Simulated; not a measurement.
# S on a two-dimensional sheet of ZnSe of the honeycomb type: a line through an energy map

One line of a two-coordinate grid on S on a two-dimensional sheet of ZnSe of the honeycomb type (2 atoms of substrate and one adsorbate in a 1 × 1 cell): height of S3 above the plane of Zn1 is varied, at position of S3 along the long diagonal of the hexagonal surface cell, from above Zn1 = 3.91 Å.

Program: an electronic-structure code. Level of theory: DFT PBE+D3(BJ), scalar-relativistic, plane waves, PAW. These are calculated values, not measurements.

17 further runs of the same task are left out: 17 set aside as unsound or not needed. Runs told in other sessions of the task aren't counted.

## 1. The system as given

The structure is monoclinic, space group Cm (No. 8). The conventional cell has a = 7.041 Å, b = 4.065 Å, c = 17.256 Å, α = 90.00°, β = 90.00°, γ = 90.00°. Zn (site symmetry m) is surrounded by 2 S at 2.33 Å and 3 Se at 2.36 Å. Around Se (site symmetry m) lie 1 S at 2.05 Å and 3 Zn at 2.36 Å. Around S (site symmetry m) lie 1 Se at 2.05 Å and 2 Zn at 2.33 Å.

Structure file:

```cif
data_structure
_symmetry_space_group_name_H-M 'Cm'
_symmetry_Int_Tables_number 8
_cell_length_a 7.0415
_cell_length_b 4.0654
_cell_length_c 17.2562
_cell_angle_alpha 90.000
_cell_angle_beta 90.000
_cell_angle_gamma 90.000
_cell_volume 493.98
loop_
_atom_site_label
_atom_site_type_symbol
_atom_site_symmetry_multiplicity
_atom_site_Wyckoff_symbol
_atom_site_fract_x
_atom_site_fract_y
_atom_site_fract_z
_atom_site_occupancy
Zn1 Zn 2 a 0.83333 0.50000 0.24665 1
Se1 Se 2 a 0.16667 0.50000 0.23180 1
S1 S 2 a 0.38889 0.50000 0.30866 1
```

This is the geometry of the first run shown, built on a cell relaxed beforehand with the same method.

## 2. What is varied

Atoms count from 1 in the order of the input.

S is moved along a line over the surface and along the normal, above a rigid substrate.

First coordinate, position of S3 along the long diagonal of the hexagonal surface cell, from above Zn1: 9 values from 0.00 to 6.26 Å, periodic. Second coordinate, height of S3 above the plane of Zn1: 8 values from −0.30 to 4.03 Å.

Nothing else is relaxed. Points are written as (first, second).

## 3. The run at (3.91 Å, 1.07 Å)

A dipole layer in the vacuum cancels the field that periodic copies would set up if the slab's two faces differ.

The input, input.yaml:

```yaml
crystal:
  lattice:
    - [4.0653986973, 0.0, 0.0]
    - [-2.0326993487, 3.5207385483, 0.0]
    - [0.0, 0.0, 17.256247732]
  atoms:
    - { symbol: Zn, position: [0.3333333333, 0.6666666667, 0.2466496656] }
    - { symbol: Se, position: [0.6666666667, 0.3333333333, 0.2318001029] }
    - { symbol: S, position: [0.8888888889, 0.1111111111, 0.3086561931], spin: 2.0 }
basis:
  ecutwfc: 420
kpoints:
  mp_grid: { grid: [9, 9, 1] }
hamiltonian:
  xc: pbe
  pseudopotentials: { kind: paw, paw: { folder: soft_1 } }
  dispersion: d3bj
scf:
  occupations: { method: gaussian, width: 0.05 }
output:
  forces: true
  eigenvalues: true
  populations: true
magnetization:
  spin_polarized: true
efield:
  axis: 3
  dipole_correction: true
  ramp_width: 0.04
```

Run with:

```sh
$ dft run input.yaml --threads 1 --pin off --max-ram 3072MiB --backend cpu --events-out ev --progress --plain --runs-dir out
```

Standard output (excerpt; [...] marks lines left out):

```text
Warning: RAYON_NUM_THREADS=1 ignored (pool sized by the plan → 1); use --threads N
[...]
Pseudopotentials: kind: paw
Pseudopotential: Zn, paw, valence charge 12, recommended cutoff 420 eV (normal), <dir>
Pseudopotential: Se, paw, valence charge 16, recommended cutoff 420 eV (normal), <dir>
Pseudopotential: S, paw, valence charge 6, recommended cutoff 420 eV (normal), <dir>
Functional definition: PBE
[...]
Crystal: 3 atoms, lattice volume = 246.992 Å³
Basis set: ecut = 420 eV, 4833 PW (Γ), exchange–correlation on 60×60×240 points (8 copies of the dense FFT grid, shifted against one another)
Bands: 22, of which v1, the nominal top of the filled ones, is band 17 counted from 1 (16 counted from 0)
Symmetry: 2 space group operations
k-points: 25 of 81 (time reversal used)
[...]
Starting moments: Σ|m| = 2 μB on 1 of 3 sites
[...]
SCF iter   1: F=—  HF=-9688.817618 eV  |F-HF|=—  |Δ(HF+E_count)|=         —  Δρ=2.42e-2 (↑1.51e-2 ↓2.42e-2)  dr2=2.09e0  dr2_m=6.09e-1  M=0.099 μB ∫|m|=0.355 μB  β_m=0.30  ethr=3.10e-3  p=0.000 e·Å  D=1.88e-5 V/Å  ΔV_dip=-0.00 eV  dr2_dipole=6.97e-2  V_vac-E_F(+/−)=4.88/4.88 eV  [...]
spin=Collinear: Resta preconditioning applied to the charge; magnetization (m = ρ↑ − ρ↓) channel mixes plain (no charge-response kernel on spin).
[...]
spin-set hold released at iteration 7 (site moments contracting): the magnetisation degrees of freedom join the quasi-Newton model from the next iteration; the mixer history was flushed
[...]
density mixer auto → broyden: no gap read (density of states about μ 0.55 of a free-electron gas's, 40 screened modes)
[...]
WARN: the starting moments were not kept: the SCF closed with an absolute magnetisation of 7.6e-6 μB, where they sum to 2 μB in size (1 site). That is at most 0.1 of that sum. Measured as dr2_m measures the in/out step, that magnetisation stands 6.2e-12 eV from none, at or under the [...]
this state was not tested for a lower state beside it, because the mixer in use, unlike msr1, does not test its closes by its own steps (another_mixer; see scf.mixing.algorithm and scf.lower_state_search)
SCF converged after 17 iterations
Magnetization: -0.0000 μB (17.0000 up, 17.0000 down)
Absolute magnetization: 0.0000 μB (∫|ρ↑−ρ↓|, with the PAW one-centre terms)
Spin contamination: 0.0000 ħ² per cell (⟨S²⟩ above its minimum at these occupations)
Per-site moments (μB) at R_I (Å): [(-6.081071889360543e-7, 0.9612045524611756), (7.083992314754607e-7, 0.8461225310957919), (-2.1969829394874365e-7, 0.8461225310957919)]
Free energy (F): -9688.951301 eV
[...]
E sigma→0 (E₀):  -9688.950608 eV
Entropy (-TS):   -0.001386 eV (-0.462 meV/atom)
Fermi energy:    -1.514911 eV
Dipole field:    D = -0.060347 V/Å  (p = -0.082372 e·Å, saw-weighted, corrected)
Work function:   Φ+ = 5.1800 eV   Φ− = 4.1386 eV
Levels:          The Fermi level and band energies are counted from a zero that moves with the ramp; work functions are not
[...]
--- Forces (eV/Å), atoms counted from 1 ---
  atom   1  Zn    -0.17198698     0.09929673    -0.01259313
  atom   2  Se    -1.81454085     1.04762565    -5.00987863
  atom   3  S      1.98652775    -1.14692233     5.02248371
[...]
--- Band table (eV; the first three rows and the last of 50) ---
[... band rows left out ...]
[...]
--- Löwdin populations: 3 sites ---
  site symbol       q [e]    m [muB]
     0     Zn     10.7174    -0.0000
     1     Se     16.3763     0.0000
     2      S      6.5377    -0.0000
  spilling = 0.010842 (of n_electrons = 34.000000)
```

Wall time 64 s (1 thread of AMD EPYC 7R43 (Zen 3), shared host); peak memory 0.6 GiB.

Read from this run: work function 5.18 eV (top face), 4.14 eV (bottom face); dipole along +c -0.082 e·Å per cell.

## 4. Grid point (3.91 Å, 1.75 Å)

input.yaml, as its differences from that of step 3:

```diff
@@ -8,3 +8,3 @@
     - { symbol: Se, position: [0.6666666667, 0.3333333333, 0.2318001029] }
-    - { symbol: S, position: [0.8888888889, 0.1111111111, 0.3086561931], spin: 2.0 }
+    - { symbol: S, position: [0.8888888889, 0.1111111111, 0.3480622106], spin: 2.0 }
 basis:
```

Run with:

```sh
$ dft run input.yaml --threads 1 --pin off --max-ram 3072MiB --backend cpu --events-out ev --progress --plain --runs-dir out
```

Standard output (excerpt; [...] marks lines left out):

```text
Warning: RAYON_NUM_THREADS=1 ignored (pool sized by the plan → 1); use --threads N
[...]
[... 5 set-up lines as earlier in the session ...]
[...]
Crystal: 3 atoms, lattice volume = 246.992 Å³
Basis set: ecut = 420 eV, 4833 PW (Γ), exchange–correlation on 60×60×240 points (8 copies of the dense FFT grid, shifted against one another)
Bands: 22, of which v1, the nominal top of the filled ones, is band 17 counted from 1 (16 counted from 0)
[... 1 set-up line as earlier in the session ...]
k-points: 25 of 81 (time reversal used)
[...]
Starting moments: Σ|m| = 2 μB on 1 of 3 sites
[...]
WARN: the starting moments were not kept: the SCF closed with an absolute magnetisation of 6.3e-6 μB, where they sum to 2 μB in size (1 site). That is at most 0.1 of that sum. Measured as dr2_m measures the in/out step, that magnetisation stands 4.9e-12 eV from none, at or under the [...]
Absolute magnetization: 0.0000 μB (∫|ρ↑−ρ↓|, with the PAW one-centre terms)
Spin contamination: 0.0000 ħ² per cell (⟨S²⟩ above its minimum at these occupations)
Per-site moments (μB) at R_I (Å): [(-2.1102947440829013e-7, 0.9739559523401022), (-5.635245512459476e-7, 0.9739559523401022), (1.4481590112873958e-6, 1.0495303192537053)]
Free energy (F): -9689.959431 eV
[...]
E sigma→0 (E₀):  -9689.959431 eV
Fermi energy:    -1.898312 eV
Dipole field:    D = -0.120561 V/Å  (p = -0.164562 e·Å, saw-weighted, corrected)
Work function:   Φ+ = 6.0225 eV   Φ− = 3.9420 eV
Levels:          The Fermi level and band energies are counted from a zero that moves with the ramp; work functions are not
[...]
--- Forces (eV/Å), atoms counted from 1 ---
  atom   1  Zn     0.20871832    -0.12050358     1.21623693
  atom   2  Se     1.03209011    -0.59587750    -0.04211414
  atom   3  S     -1.24080822     0.71638096    -1.17412459
[...]
--- Band table (eV; the first three rows and the last of 50) ---
[... band rows left out ...]
[...]
--- Löwdin populations: 3 sites ---
  site symbol       q [e]    m [muB]
     0     Zn     10.6946    -0.0000
     1     Se     16.5485    -0.0000
     2      S      6.4828     0.0000
  spilling = 0.008062 (of n_electrons = 34.000000)
```

Run time: 56 s. Hardware: 1 thread of AMD EPYC 7R43 (Zen 3), shared host; peak memory 0.6 GiB.

From the log: gap on the mesh 0.44 eV (a mesh can miss band crossings, so it may be none); dipole along +c -0.165 e·Å per cell.

## 5. Point (3.91 Å, 2.83 Å)

input.yaml, as its differences from that of step 4:

```diff
@@ -8,3 +8,3 @@
     - { symbol: Se, position: [0.6666666667, 0.3333333333, 0.2318001029] }
-    - { symbol: S, position: [0.8888888889, 0.1111111111, 0.3480622106], spin: 2.0 }
+    - { symbol: S, position: [0.8888888889, 0.1111111111, 0.4106482384], spin: 2.0 }
 basis:
```

Run with:

```sh
$ dft run input.yaml --threads 1 --pin off --max-ram 3072MiB --backend cpu --events-out ev --progress --plain --runs-dir out
```

Standard output (excerpt; [...] marks lines left out):

```text
Warning: RAYON_NUM_THREADS=1 ignored (pool sized by the plan → 1); use --threads N
[...]
[... 5 set-up lines as earlier in the session ...]
[...]
Crystal: 3 atoms, lattice volume = 246.992 Å³
Basis set: ecut = 420 eV, 4833 PW (Γ), exchange–correlation on 60×60×240 points (8 copies of the dense FFT grid, shifted against one another)
Bands: 22, of which v1, the nominal top of the filled ones, is band 17 counted from 1 (16 counted from 0)
[... 1 set-up line as earlier in the session ...]
k-points: 25 of 81 (time reversal used)
[...]
Starting moments: Σ|m| = 2 μB on 1 of 3 sites
[...]
Per-site moments (μB) at R_I (Å): [(0.0036802158147959244, 0.9739559523401022), (0.10385796356029839, 0.9739559523401022), (1.6530815083040926, 1.4273595963321242)]
Free energy (F): -9689.074156 eV
[...]
E sigma→0 (E₀):  -9689.073477 eV
Entropy (-TS):   -0.001359 eV (-0.453 meV/atom)
Fermi energy:    -2.481936 eV
Dipole field:    D = -0.057672 V/Å  (p = -0.078720 e·Å, saw-weighted, corrected)
Work function:   Φ+ = 6.1249 eV   Φ− = 5.1297 eV
Levels:          The Fermi level and band energies are counted from a zero that moves with the ramp; work functions are not
[...]
--- Forces (eV/Å), atoms counted from 1 ---
  atom   1  Zn     0.01724451    -0.00995612     0.45334993
  atom   2  Se     0.11004002    -0.06353163    -0.07004905
  atom   3  S     -0.12728837     0.07348997    -0.38332575
[...]
--- Band table (eV; the first three rows and the last of 50) ---
[... band rows left out ...]
[...]
--- Löwdin populations: 3 sites ---
  site symbol       q [e]    m [muB]
     0     Zn     10.7248    -0.0058
     1     Se     16.9549     0.1914
     2      S      6.1364     1.8221
  spilling = 0.005408 (of n_electrons = 34.000000)
```

It took 36 s on 1 thread of AMD EPYC 7R43 (Zen 3), shared host; peak memory 0.61 GiB.

This gives work function 6.12 eV (top face), 5.13 eV (bottom face); dipole along +c -0.079 e·Å per cell.

(Continued in part 2 of 2.)
